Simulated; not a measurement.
# F started in the widest void in zincblende InP, 65 atoms, charge −1

Aim: the barrier for an atom's jump, from a relaxed start and a climbing-image band; single points by other levels frame it (PBEsol and HSE06).

All numbers are computed with an electronic-structure code (PAW, plane waves).

### Step 1. The starting cell

65 atoms (32 In, 32 P, 1 F); a = 11.756 Å, b = 11.756 Å, c = 11.756 Å, α = 90.00°, β = 90.00°, γ = 90.00°. All atoms were shaken off their sites by about 0.02 Å along each axis. Defect site 1: (0.375, 0.375, 0.375).

Steps to follow: (2) PBEsol relaxation at the single k point (¼, ¼, ¼), on 1 × NVIDIA GB300 Max-Q with 8 threads of Arm Neoverse-V2; (3) HSE06 single point at the single k point (¼, ¼, ¼), on 1 × NVIDIA GB300 Max-Q with 8 threads of Arm Neoverse-V2; (4) PBEsol band at the single k point (¼, ¼, ¼), on 1 × NVIDIA GB300 Max-Q with 8 threads of Arm Neoverse-V2; (5) HSE06 single point at the single k point (¼, ¼, ¼), on 1 × NVIDIA GB300 Max-Q with 8 threads of Arm Neoverse-V2.

### Step 2. Relaxation of the positions (PBEsol)

The input, in.yaml:

```yaml
crystal:
  lattice:
    - [11.756020, 0.000000, 0.000000]
    - [0.000000, 11.756020, 0.000000]
    - [0.000000, 0.000000, 11.756020]
  atoms:
    - { symbol: In, position: [0.000999, 0.001905, 0.998278] }
    - { symbol: In, position: [0.998352, 0.999501, 0.501654] }
    - { symbol: In, position: [0.000020, 0.500417, 0.003846] }
    - { symbol: In, position: [0.000852, 0.498705, 0.499440] }
    - { symbol: In, position: [0.496245, 0.001627, 0.005220] }
    - { symbol: In, position: [0.502335, 0.001744, 0.497540] }
    - { symbol: In, position: [0.499328, 0.501682, 0.998811] }
    - { symbol: In, position: [0.499772, 0.499776, 0.501309] }
    - { symbol: In, position: [0.249964, 0.250230, 0.004179] }
    - { symbol: In, position: [0.248345, 0.248645, 0.500188] }
    - { symbol: In, position: [0.250476, 0.751926, 0.001411] }
    - { symbol: In, position: [0.251658, 0.751797, 0.502770] }
    - { symbol: In, position: [0.749414, 0.248092, 0.000664] }
    - { symbol: In, position: [0.749083, 0.250446, 0.497879] }
    - { symbol: In, position: [0.752262, 0.752461, 0.998940] }
    - { symbol: In, position: [0.751432, 0.748608, 0.499422] }
    - { symbol: In, position: [0.249712, 0.003476, 0.248492] }
    - { symbol: In, position: [0.248924, 0.999787, 0.753795] }
    - { symbol: In, position: [0.250454, 0.500193, 0.249866] }
    - { symbol: In, position: [0.253199, 0.501696, 0.747514] }
    - { symbol: In, position: [0.748265, 0.999378, 0.249870] }
    - { symbol: In, position: [0.748896, 0.000633, 0.754968] }
    - { symbol: In, position: [0.750094, 0.496487, 0.251688] }
    - { symbol: In, position: [0.749002, 0.502713, 0.749195] }
    - { symbol: In, position: [0.998512, 0.251219, 0.249781] }
    - { symbol: In, position: [0.000026, 0.249657, 0.749127] }
    - { symbol: In, position: [0.999520, 0.749832, 0.249651] }
    - { symbol: In, position: [0.998152, 0.749579, 0.749010] }
    - { symbol: In, position: [0.502054, 0.248040, 0.247046] }
    - { symbol: In, position: [0.498824, 0.248363, 0.748936] }
    - { symbol: In, position: [0.501756, 0.747442, 0.251081] }
    - { symbol: In, position: [0.498963, 0.748204, 0.747681] }
    - { symbol: P, position: [0.123531, 0.124778, 0.125393] }
    - { symbol: P, position: [0.126011, 0.128620, 0.625467] }
    - { symbol: P, position: [0.126823, 0.624596, 0.124949] }
    - { symbol: P, position: [0.122697, 0.626722, 0.623057] }
    - { symbol: P, position: [0.626777, 0.125091, 0.126908] }
    - { symbol: P, position: [0.621586, 0.122596, 0.626603] }
    - { symbol: P, position: [0.624334, 0.628375, 0.123968] }
    - { symbol: P, position: [0.624536, 0.622730, 0.624062] }
    - { symbol: P, position: [0.371319, 0.373252, 0.123058] }
    - { symbol: P, position: [0.373092, 0.375369, 0.622657] }
    - { symbol: P, position: [0.375957, 0.874366, 0.122688] }
    - { symbol: P, position: [0.377058, 0.875485, 0.626870] }
    - { symbol: P, position: [0.873907, 0.375896, 0.127593] }
    - { symbol: P, position: [0.873217, 0.377226, 0.627909] }
    - { symbol: P, position: [0.876609, 0.876620, 0.123524] }
    - { symbol: P, position: [0.872960, 0.876956, 0.621455] }
    - { symbol: P, position: [0.375012, 0.126174, 0.372925] }
    - { symbol: P, position: [0.375755, 0.123580, 0.875165] }
    - { symbol: P, position: [0.375997, 0.624571, 0.376205] }
    - { symbol: P, position: [0.375844, 0.624779, 0.869873] }
    - { symbol: P, position: [0.871901, 0.122330, 0.376585] }
    - { symbol: P, position: [0.873192, 0.125453, 0.873017] }
    - { symbol: P, position: [0.874745, 0.626603, 0.378817] }
    - { symbol: P, position: [0.876113, 0.623135, 0.876690] }
    - { symbol: P, position: [0.125319, 0.375324, 0.376673] }
    - { symbol: P, position: [0.125842, 0.375526, 0.878146] }
    - { symbol: P, position: [0.124752, 0.875756, 0.375291] }
    - { symbol: P, position: [0.125893, 0.875096, 0.876216] }
    - { symbol: P, position: [0.626985, 0.375633, 0.375221] }
    - { symbol: P, position: [0.627819, 0.377067, 0.875589] }
    - { symbol: P, position: [0.625226, 0.878080, 0.374256] }
    - { symbol: P, position: [0.623128, 0.872826, 0.877014] }
    - { symbol: F, position: [0.376395, 0.374312, 0.375029] }
  symmetry: { detect: false }
kpoints:
  mp_grid: { grid: [1, 1, 1], shift: [0.25, 0.25, 0.25] }
hamiltonian:
  xc: pbesol
total_charge: -1
scf:
  occupations: { method: fermi_dirac, width: 0.01 }
relax:
  f_tol: 0.03
  max_steps: 80
  escape_saddle: false
  adjacent_minimum: "off"
output:
  forces: true
  eigenvalues: true
  populations: true
  charged_corrections: { epsilon: 12.5 }
```

Command:

```sh
> dft run in.yaml --threads 8 --pin off --max-ram 118750MiB --runs-dir r --events-out ev --progress --plain --backend cuda --devices 0,
```

The log of this run was not kept. Its report gave:

| item | value |
| --- | --- |
| plane waves | 31559 |
| k points | 1 |
| bands | 357 |
| electrons | 584 |
| SCF iterations of the last step | 6 |
| free energy (eV) | -201300.5583 |
| E at zero smearing (eV) | -201300.5583 |
| Fermi energy (eV) | 7.494 |
| largest force (eV/Å) | 0.018 on atom 8 |
| monopole term (eV) | 0.139 |

It took 6.7 s on 1 × NVIDIA GB300 Max-Q with 8 threads of Arm Neoverse-V2, shared host; peak host memory 2 GiB.

Recorded steps of the relaxation:

| accepted step | energy change (eV) | largest force component (eV/Å) | SCF cycles |
| --- | --- | --- | --- |
| 1 | 0.000 | 0.885 | 7 |
| 2 | -0.653 | 0.349 | 6 |
| 3 | -0.761 | 0.045 | 6 |
| 4 | -0.764 | 0.013 | 6 |

Largest shifts, less the median shift:

| atom | shift (Å) | dx | dy | dz |
| --- | --- | --- | --- | --- |
| In29 | 0.175 | -0.091 | 0.101 | 0.109 |
| In8 | 0.142 | -0.081 | -0.073 | -0.092 |
| In10 | 0.142 | 0.087 | 0.091 | -0.065 |
| In19 | 0.125 | 0.070 | -0.066 | 0.080 |
| P42 | 0.110 | 0.016 | -0.002 | 0.109 |
| P51 | 0.094 | -0.015 | 0.092 | -0.012 |
| P49 | 0.085 | 0.000 | -0.080 | 0.028 |
| P57 | 0.081 | -0.079 | 0.001 | -0.017 |

The shell about the placed atom F65 (Å):

| atom | before (Å) | after (Å) | own shift (Å) |
| --- | --- | --- | --- |
| In8 | 2.546 | 2.392 | 0.144 |
| In19 | 2.559 | 2.419 | 0.126 |
| In29 | 2.579 | 2.428 | 0.173 |
| In10 | 2.572 | 2.435 | 0.140 |
| P61 | 2.946 | 3.010 | 0.055 |
| P51 | 2.942 | 3.010 | 0.091 |
| P42 | 2.911 | 3.013 | 0.110 |
| P41 | 2.963 | 3.018 | 0.071 |

At the single k point (¼, ¼, ¼) the filled levels end at 6.657 eV and the empty ones begin at 8.324 eV, a spacing of 1.67 eV.

### Step 3. HSE06 on the final geometry

The input, in.yaml:

```yaml
crystal:
  lattice:
    - [11.756020, 0.000000, 0.000000]
    - [0.000000, 11.756020, 0.000000]
    - [0.000000, 0.000000, 11.756020]
  atoms:
    - { symbol: In, position: [0.000065, 0.000462, 0.000329] }
    - { symbol: In, position: [0.000642, 0.001039, 0.502003] }
    - { symbol: In, position: [0.000829, 0.501906, 0.001384] }
    - { symbol: In, position: [0.997913, 0.500770, 0.500594] }
    - { symbol: In, position: [0.501171, 0.001233, 0.001489] }
    - { symbol: In, position: [0.500468, 0.998146, 0.500600] }
    - { symbol: In, position: [0.500440, 0.500789, 0.997962] }
    - { symbol: In, position: [0.492898, 0.493353, 0.493460] }
    - { symbol: In, position: [0.249646, 0.250137, 0.998399] }
    - { symbol: In, position: [0.255745, 0.256130, 0.494604] }
    - { symbol: In, position: [0.248766, 0.749537, 0.001360] }
    - { symbol: In, position: [0.249411, 0.752934, 0.500802] }
    - { symbol: In, position: [0.749126, 0.249150, 0.001203] }
    - { symbol: In, position: [0.752502, 0.249754, 0.500670] }
    - { symbol: In, position: [0.749989, 0.750440, 0.000108] }
    - { symbol: In, position: [0.748664, 0.748883, 0.501352] }
    - { symbol: In, position: [0.249576, 0.998448, 0.250157] }
    - { symbol: In, position: [0.248853, 0.001394, 0.749797] }
    - { symbol: In, position: [0.256394, 0.494354, 0.256656] }
    - { symbol: In, position: [0.249436, 0.500756, 0.752867] }
    - { symbol: In, position: [0.749073, 0.001342, 0.249089] }
    - { symbol: In, position: [0.749656, 0.000204, 0.750490] }
    - { symbol: In, position: [0.752281, 0.500608, 0.249669] }
    - { symbol: In, position: [0.748474, 0.501518, 0.748910] }
    - { symbol: In, position: [0.998077, 0.249789, 0.249887] }
    - { symbol: In, position: [0.001044, 0.249253, 0.749266] }
    - { symbol: In, position: [0.001125, 0.749315, 0.248996] }
    - { symbol: In, position: [0.999855, 0.749996, 0.750061] }
    - { symbol: In, position: [0.494314, 0.256404, 0.256309] }
    - { symbol: In, position: [0.500390, 0.249727, 0.752326] }
    - { symbol: In, position: [0.500546, 0.752387, 0.249647] }
    - { symbol: In, position: [0.501179, 0.748932, 0.748654] }
    - { symbol: P, position: [0.125076, 0.125237, 0.125190] }
    - { symbol: P, position: [0.127282, 0.127491, 0.622895] }
    - { symbol: P, position: [0.127552, 0.622666, 0.127740] }
    - { symbol: P, position: [0.124985, 0.625028, 0.624941] }
    - { symbol: P, position: [0.622559, 0.127684, 0.127621] }
    - { symbol: P, position: [0.624828, 0.125126, 0.624906] }
    - { symbol: P, position: [0.624861, 0.625002, 0.124989] }
    - { symbol: P, position: [0.621343, 0.621638, 0.621559] }
    - { symbol: P, position: [0.375083, 0.375383, 0.118888] }
    - { symbol: P, position: [0.374446, 0.374926, 0.631900] }
    - { symbol: P, position: [0.374719, 0.875269, 0.123673] }
    - { symbol: P, position: [0.374800, 0.875428, 0.626855] }
    - { symbol: P, position: [0.874966, 0.375027, 0.123475] }
    - { symbol: P, position: [0.874892, 0.375282, 0.626764] }
    - { symbol: P, position: [0.874862, 0.875171, 0.125123] }
    - { symbol: P, position: [0.874277, 0.874751, 0.625058] }
    - { symbol: P, position: [0.374988, 0.119132, 0.375246] }
    - { symbol: P, position: [0.374867, 0.123615, 0.875377] }
    - { symbol: P, position: [0.374685, 0.632147, 0.375160] }
    - { symbol: P, position: [0.374855, 0.626982, 0.875146] }
    - { symbol: P, position: [0.875015, 0.123400, 0.375126] }
    - { symbol: P, position: [0.874836, 0.125199, 0.875005] }
    - { symbol: P, position: [0.874890, 0.626788, 0.375002] }
    - { symbol: P, position: [0.874453, 0.624867, 0.874850] }
    - { symbol: P, position: [0.118604, 0.375137, 0.375165] }
    - { symbol: P, position: [0.123002, 0.375191, 0.875389] }
    - { symbol: P, position: [0.122949, 0.875359, 0.375177] }
    - { symbol: P, position: [0.124680, 0.874990, 0.875063] }
    - { symbol: P, position: [0.631590, 0.375049, 0.375110] }
    - { symbol: P, position: [0.626419, 0.375033, 0.875040] }
    - { symbol: P, position: [0.626475, 0.875150, 0.375013] }
    - { symbol: P, position: [0.624282, 0.874871, 0.874952] }
    - { symbol: F, position: [0.375554, 0.376076, 0.375631] }
  symmetry: { detect: false }
kpoints:
  mp_grid: { grid: [1, 1, 1], shift: [0.25, 0.25, 0.25] }
hamiltonian:
  xc: hse06
total_charge: -1
scf:
  occupations: { method: fermi_dirac, width: 0.01 }
output:
  forces: true
  eigenvalues: true
  populations: true
  charged_corrections: { epsilon: 12.5 }
  eigenstates: { kpoints: [[0.25, 0.25, 0.25]], e_range: [-6.0, 6.0], localisation: true }
```

Command:

```sh
> dft run in.yaml --threads 8 --pin off --max-ram 118750MiB --runs-dir r --events-out ev --progress --plain --backend cuda --devices 0,
```

Only the run's report was kept, not its log:

| item | value |
| --- | --- |
| plane waves | 31559 |
| k points | 1 |
| bands | 357 |
| electrons | 584 |
| SCF iterations | 20 |
| outer exchange loops | 2 |
| free energy (eV) | -204272.7524 |
| E at zero smearing (eV) | -204272.7524 |
| Fermi energy (eV) | 7.599 |
| largest force (eV/Å) | 0.057 on atom 40 |
| monopole term (eV) | 0.139 |

Run time: 44 s. Hardware: 1 × NVIDIA GB300 Max-Q with 8 threads of Arm Neoverse-V2, shared host; peak host memory 5.1 GiB.

At the single k point (¼, ¼, ¼) the filled levels end at 6.309 eV and the empty ones begin at 8.882 eV, a spacing of 2.57 eV.

The states next to the gap (eigenstates.tsv), from the top filled level:

| level (eV) | spin | filling | atoms sharing it | main element | its share | largest atom |
| --- | --- | --- | --- | --- | --- | --- |
| -0.43 | both | 2.00 | 41.2 | P | 0.76 | – |
| -0.43 | both | 2.00 | 40.8 | P | 0.76 | – |
| 0.00 | both | 2.00 | 47.4 | P | 0.79 | – |
| 0.00 | both | 2.00 | 47.4 | P | 0.79 | – |
| 2.57 | both | 0.00 | 62.5 | In | 0.52 | – |
| 2.60 | both | 0.00 | 62.4 | P | 0.50 | – |
| 2.94 | both | 0.00 | 61.2 | In | 0.57 | – |
| 2.94 | both | 0.00 | 61.2 | In | 0.57 | – |

Forces by HSE06 reach 0.06 eV/Å at most on these atoms (on P40).

(Continued in part 2 of 2.)
